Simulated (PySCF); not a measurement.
# C₅H₆N₂OS: runs on many settings

Aim: see how C₅H₆N₂OS (`C[S@@](=O)c1ccnnc1`) answers to the choice of functional, basis, grid and SCF options.

Computed with PySCF 2.14.0, with density-fitted response routines of our own, on a single molecule in the gas phase. Atoms count from 0, in the outputs and in this text.

**1. Starting geometry**

15 atoms, charge 0, multiplicity 1; geometry from: GFN2-xTB.

Bonds of the start (Å): C0–S1 1.85, S1–O2 1.46, S1–C3 1.83, C3–C4 1.38, C4–C5 1.39, C5–N6 1.32, N6–N7 1.30, N7–C8 1.32, C8–C3 1.39, C0–H9 1.08, C0–H10 1.08, C0–H11 1.09, C4–H12 1.08, C5–H13 1.08, C8–H14 1.08.

**2. Shielding tensors: PBE0/SBKJC-VDZ**

What the job is given:

```
{"job": {"kind": "nmr", "xc": "PBE0", "basis": "SBKJC-VDZ", "pop": true, "scf": {"aux": "cc-pvdz-ri", "max_cycle": 70}}, "charge": 0, "multiplicity": 1}
C     -2.282896     0.120344    -0.542407
S     -1.467732     0.467258     1.084696
O     -1.651606    -0.732154     1.896613
C      0.215622     0.299420     0.374791
C      0.967378    -0.818189     0.669652
C      2.243294    -0.877216     0.109901
N      2.727532     0.084762    -0.650881
N      2.021719     1.140799    -0.912153
C      0.802175     1.273889    -0.428760
H     -1.954698    -0.844030    -0.915244
H     -2.027200     0.914712    -1.233701
H     -3.353706     0.102296    -0.366345
H      0.566092    -1.593531     1.305934
H      2.900776    -1.718188     0.278141
H      0.288836     2.187817    -0.692149
```

Method: GIAO PBE0/SBKJC-VDZ NMR shielding, non-relativistic, gas phase.

Run with:

```console
$ OMP_NUM_THREADS=1 python probes_run.py task.json out
```

This one command runs all jobs of the session in turn.

The log of the run:

```text
final grid: 133216 points
cycle   1  E = -76.4444884505  dE = -3.395e+00  |g| = 1.873e+00  |ddm| = 1.339e+01
cycle   2  E = -76.0389919513  dE =  4.055e-01  |g| = 2.268e+00  |ddm| = 1.143e+01
cycle   3  E = -77.2464283935  dE = -1.207e+00  |g| = 7.420e-01  |ddm| = 5.790e+00
cycle   4  E = -77.3929041067  dE = -1.465e-01  |g| = 1.407e-01  |ddm| = 3.102e+00
cycle   5  E = -77.3960751781  dE = -3.171e-03  |g| = 9.710e-02  |ddm| = 5.697e-01
cycle   6  E = -77.3987868347  dE = -2.712e-03  |g| = 1.405e-02  |ddm| = 2.300e-01
cycle   7  E = -77.3988420008  dE = -5.517e-05  |g| = 4.316e-03  |ddm| = 4.769e-02
cycle   8  E = -77.3988469738  dE = -4.973e-06  |g| = 1.863e-03  |ddm| = 1.516e-02
cycle   9  E = -77.3988479448  dE = -9.711e-07  |g| = 4.268e-04  |ddm| = 5.027e-03
cycle  10  E = -77.3988479919  dE = -4.704e-08  |g| = 2.277e-04  |ddm| = 1.859e-03
cycle  11  E = -77.3988480062  dE = -1.429e-08  |g| = 5.132e-05  |ddm| = 7.430e-04
cycle  12  E = -77.3988480069  dE = -6.979e-10  |g| = 2.726e-05  |ddm| = 1.690e-04
converged SCF energy = -77.3988480069

GIAO shielding tensors (ppm)
atom      isotropic    diamagn.    paramagn.     s11        s22        s33       span
  0 C          nan         nan         nan        nan        nan        nan        nan
  1 S          nan         nan         nan        nan        nan        nan        nan
  2 O          nan         nan         nan        nan        nan        nan        nan
  3 C          nan         nan         nan        nan        nan        nan        nan
  4 C          nan         nan         nan        nan        nan        nan        nan
  5 C          nan         nan         nan        nan        nan        nan        nan
  6 N          nan         nan         nan        nan        nan        nan        nan
  7 N          nan         nan         nan        nan        nan        nan        nan
  8 C          nan         nan         nan        nan        nan        nan        nan
  9 H       30.034      32.418      -2.384     26.248     28.775     35.081      8.833
 10 H       29.778      32.897      -3.119     25.485     28.378     35.470      9.985
 11 H       29.522      31.556      -2.034     26.760     27.741     34.064      7.304
 12 H       21.801      28.420      -6.619     10.538     24.612     30.252     19.713
 13 H       22.408      29.449      -7.042     15.342     19.523     32.357     17.015
 14 H       23.766      32.980      -9.214     17.184     22.437     31.676     14.492
```

Run time: 24 s. Hardware: 1 thread of Intel Xeon at 2.70GHz, shared host.

It converged, yet the result is unsound: the shieldings of some atoms came out as not-a-number; the fitting basis cc-pvdz-ri is not made for Coulomb and exchange fitting here; the basis SBKJC-VDZ leaves the core to a potential or lacks core functions, which properties at the nuclei need.

**3. Nuclear shieldings: B3LYP/6-31G**

Same as in step 2 but for these lines:

```diff
@@ -1,2 +1,2 @@
-{"job": {"kind": "nmr", "xc": "PBE0", "basis": "SBKJC-VDZ", "pop": true, "scf": {"aux": "cc-pvdz-ri", "max_cycle": 70}}, "charge": 0, "multiplicity": 1}
+{"job": {"kind": "nmr", "xc": "B3LYP", "basis": "6-31G", "pop": true, "scf": {"guess": "atom"}}, "charge": 0, "multiplicity": 1}
 C     -2.282896     0.120344    -0.542407
```

With the program's defaults for keys left out, this is: GIAO B3LYP/6-31G NMR shielding, non-relativistic, gas phase.

The log of the run:

```text
final grid: 133216 points
cycle   1  E = -776.2983604229  dE =  3.249e+00  |g| = 1.329e+00  |ddm| = 4.861e+00
cycle   2  E = -775.0732476783  dE =  1.225e+00  |g| = 2.666e+00  |ddm| = 7.471e+00
cycle   3  E = -776.5788045369  dE = -1.506e+00  |g| = 7.241e-01  |ddm| = 6.814e+00
cycle   4  E = -776.7157232214  dE = -1.369e-01  |g| = 1.368e-01  |ddm| = 1.305e+00
cycle   5  E = -776.7193610440  dE = -3.638e-03  |g| = 6.871e-02  |ddm| = 2.400e-01
cycle   6  E = -776.7204965885  dE = -1.136e-03  |g| = 2.348e-02  |ddm| = 9.655e-02
cycle   7  E = -776.7206414352  dE = -1.448e-04  |g| = 6.713e-03  |ddm| = 3.772e-02
cycle   8  E = -776.7206524765  dE = -1.104e-05  |g| = 1.976e-03  |ddm| = 1.077e-02
cycle   9  E = -776.7206534102  dE = -9.337e-07  |g| = 7.590e-04  |ddm| = 4.304e-03
cycle  10  E = -776.7206535527  dE = -1.424e-07  |g| = 2.780e-04  |ddm| = 1.323e-03
cycle  11  E = -776.7206535720  dE = -1.931e-08  |g| = 8.071e-05  |ddm| = 3.845e-04
cycle  12  E = -776.7206535732  dE = -1.233e-09  |g| = 2.624e-05  |ddm| = 1.062e-04
cycle  13  E = -776.7206535734  dE = -1.805e-10  |g| = 6.716e-06  |ddm| = 4.899e-05
converged SCF energy = -776.7206535734

GIAO shielding tensors (ppm)
atom      isotropic    diamagn.    paramagn.     s11        s22        s33       span
  0 C      147.863     257.463    -109.600    112.673    135.025    195.890     83.216
  1 S      316.423    1053.633    -737.209    158.981    254.060    536.229    377.248
  2 O      271.243     395.377    -124.135     40.336    320.287    453.104    412.768
  3 C       43.433     269.816    -226.384    -38.542     16.750    152.089    190.631
  4 C       85.907     258.082    -172.175    -23.892     63.275    218.338    242.230
  5 C       51.633     257.171    -205.538    -66.512     60.987    160.424    226.936
  6 N     -185.396     329.554    -514.950   -658.577   -163.246    265.636    924.213
  7 N     -177.972     326.102    -504.075   -632.526   -158.941    257.550    890.076
  8 C       57.326     258.471    -201.144    -54.864     67.392    159.452    214.316
  9 H       31.017      31.694      -0.676     27.263     30.512     35.278      8.015
 10 H       30.587      31.998      -1.411     26.259     29.280     36.223      9.964
 11 H       30.524      31.346      -0.822     27.228     27.659     36.685      9.457
 12 H       24.946      30.293      -5.348     21.360     22.715     30.762      9.402
 13 H       22.870      28.785      -5.914     19.688     20.803     28.120      8.433
 14 H       23.338      31.362      -8.024     18.792     21.232     29.989     11.197
```

It took 27 s on 1 thread of Intel Xeon at 2.70GHz, shared host; peak memory 0.62 GiB.

Shifts follow as δ = σ(reference) − σ, with reference shieldings (ppm) from runs at the same level and on the same kind of geometry: ¹H TMS 33.15, ¹³C TMS 196.9, ¹⁵N NH3 259.5, ¹⁷O H2O 317.8. The references are single molecules in the gas phase, so shifts against H2O, NH3, PH3, H3PO4 or CFCl3 are not on the usual liquid scales and can be off by tens of ppm. Atoms listed in one row are averaged.

```csv
atoms,environment,σ (ppm),δ (ppm)
C3,aromatic carbon bearing sulfur,43.4,153.4
C5,aromatic CH next to a ring nitrogen,51.6,145.2
C8,aromatic CH next to a ring nitrogen,57.3,139.5
C4,aromatic CH,85.9,111.0
C0,methyl carbon bonded to S,147.9,49.0
H13,hydrogen on an aromatic CH next to a ring nitrogen,22.87,10.28
H14,hydrogen on an aromatic CH next to a ring nitrogen,23.34,9.82
H12,hydrogen on an aromatic CH,24.95,8.21
"H9, H10, H11",hydrogen on a methyl carbon bonded to S,30.71,2.44
S1,sulfoxide sulfur,316,–
O2,S=O oxygen,271.2,46.6
N6,pyridine-type ring nitrogen,-185.4,444.9
N7,pyridine-type ring nitrogen,-178.0,437.5
```

The run also stored atomic charges by several schemes (e):

```csv
atoms,Mulliken,IAO,Hirshfeld,ESP fit
C0,-0.64,-0.56,-0.10,-0.39
S1,0.95,0.97,0.38,0.31
O2,-0.68,-0.81,-0.40,-0.47
C3,-0.28,-0.16,-0.03,-0.08
C4,-0.10,-0.15,-0.02,0.01
C5,0.01,-0.04,0.03,0.36
N6,-0.21,-0.14,-0.11,-0.34
N7,-0.21,-0.14,-0.11,-0.39
C8,0.00,-0.05,0.02,0.46
```

Mayer bond orders: C0–S1 0.75, S1–O2 1.25, S1–C3 0.69, C3–C4 1.45, C4–C5 1.35, C5–N6 1.40, N6–N7 1.23, N7–C8 1.42, C8–C3 1.31.

Ring of atoms C3, C4, C5, N6, N7, C8: NICS(0) -3.7, NICS(1) -10.5, NICS(1)zz -26.0 ppm (means of both faces).

**4. NMR shieldings: PBE0/cc-pVDZ**

Same as in step 3 but for these lines:

```diff
@@ -1,2 +1,2 @@
-{"job": {"kind": "nmr", "xc": "B3LYP", "basis": "6-31G", "pop": true, "scf": {"guess": "atom"}}, "charge": 0, "multiplicity": 1}
+{"job": {"kind": "nmr", "xc": "PBE0", "basis": "cc-pVDZ", "pop": true}, "charge": 0, "multiplicity": 1}
 C     -2.282896     0.120344    -0.542407
```

Method: GIAO PBE0/cc-pVDZ NMR shielding, non-relativistic, gas phase.

The log of the run:

```text
coarse grid: 13984 points
cycle   1  E = -776.2282232907  dE =  1.960e+00  |g| = 8.872e-01  |ddm| = 7.648e+00
cycle   2  E = -775.3388144294  dE =  8.894e-01  |g| = 2.221e+00  |ddm| = 4.409e+00
cycle   3  E = -776.3821047039  dE = -1.043e+00  |g| = 1.938e-01  |ddm| = 3.313e+00
cycle   4  E = -776.3881035423  dE = -5.999e-03  |g| = 1.288e-01  |ddm| = 5.375e-01
cycle   5  E = -776.3922952771  dE = -4.192e-03  |g| = 2.889e-02  |ddm| = 2.309e-01
cycle   6  E = -776.3924762140  dE = -1.809e-04  |g| = 1.252e-02  |ddm| = 5.762e-02
cycle   7  E = -776.3925167780  dE = -4.056e-05  |g| = 1.865e-03  |ddm| = 2.023e-02
cycle   8  E = -776.3925175319  dE = -7.539e-07  |g| = 8.460e-04  |ddm| = 3.705e-03
final grid: 133216 points
cycle   9  E = -776.4103378237  dE = -2.327e-05  |g| = 1.008e-02  |ddm| = 7.305e-02
cycle  10  E = -776.4103086880  dE =  2.914e-05  |g| = 1.508e-02  |ddm| = 4.341e-02
cycle  11  E = -776.4103623826  dE = -5.369e-05  |g| = 3.163e-03  |ddm| = 2.632e-02
cycle  12  E = -776.4103644474  dE = -2.065e-06  |g| = 3.581e-04  |ddm| = 4.789e-03
cycle  13  E = -776.4103644755  dE = -2.807e-08  |g| = 1.813e-04  |ddm| = 8.371e-04
cycle  14  E = -776.4103644834  dE = -7.880e-09  |g| = 5.459e-05  |ddm| = 3.052e-04
cycle  15  E = -776.4103644841  dE = -6.658e-10  |g| = 1.961e-05  |ddm| = 1.119e-04
converged SCF energy = -776.4103644841

GIAO shielding tensors (ppm)
atom      isotropic    diamagn.    paramagn.     s11        s22        s33       span
  0 C      149.941     251.866    -101.926    115.961    140.040    193.822     77.861
  1 S      288.764    1056.044    -767.280    140.507    209.103    516.681    376.173
  2 O      309.106     398.280     -89.174    106.884    331.251    489.184    382.300
  3 C       39.757     263.843    -224.086    -42.053     11.136    150.188    192.241
  4 C       80.399     255.642    -175.243    -31.907     58.728    214.375    246.282
  5 C       48.534     253.878    -205.344    -71.366     57.423    159.544    230.910
  6 N     -164.304     325.244    -489.549   -591.039   -169.067    267.194    858.233
  7 N     -160.536     324.034    -484.569   -576.835   -166.569    261.797    838.632
  8 C       54.738     254.793    -200.054    -59.936     62.786    161.365    221.301
  9 H       29.456      32.687      -3.232     26.420     28.931     33.016      6.595
 10 H       29.862      32.222      -2.360     25.744     28.678     35.166      9.422
 11 H       29.063      29.262      -0.199     26.246     26.466     34.478      8.232
 12 H       23.812      33.880     -10.068     19.979     21.135     30.322     10.343
 13 H       21.948      29.013      -7.065     18.553     19.239     28.051      9.498
 14 H       22.426      32.313      -9.887     17.928     19.713     29.637     11.709
```

Wall time 37 s (1 thread of Intel Xeon at 2.70GHz, shared host); peak memory 0.8 GiB.

This run: δ C3 159.4, C5 150.6, C8 144.4, C4 118.7, H13 9.80, H14 9.32 ppm.

(Part 1 of 2 ends here.)
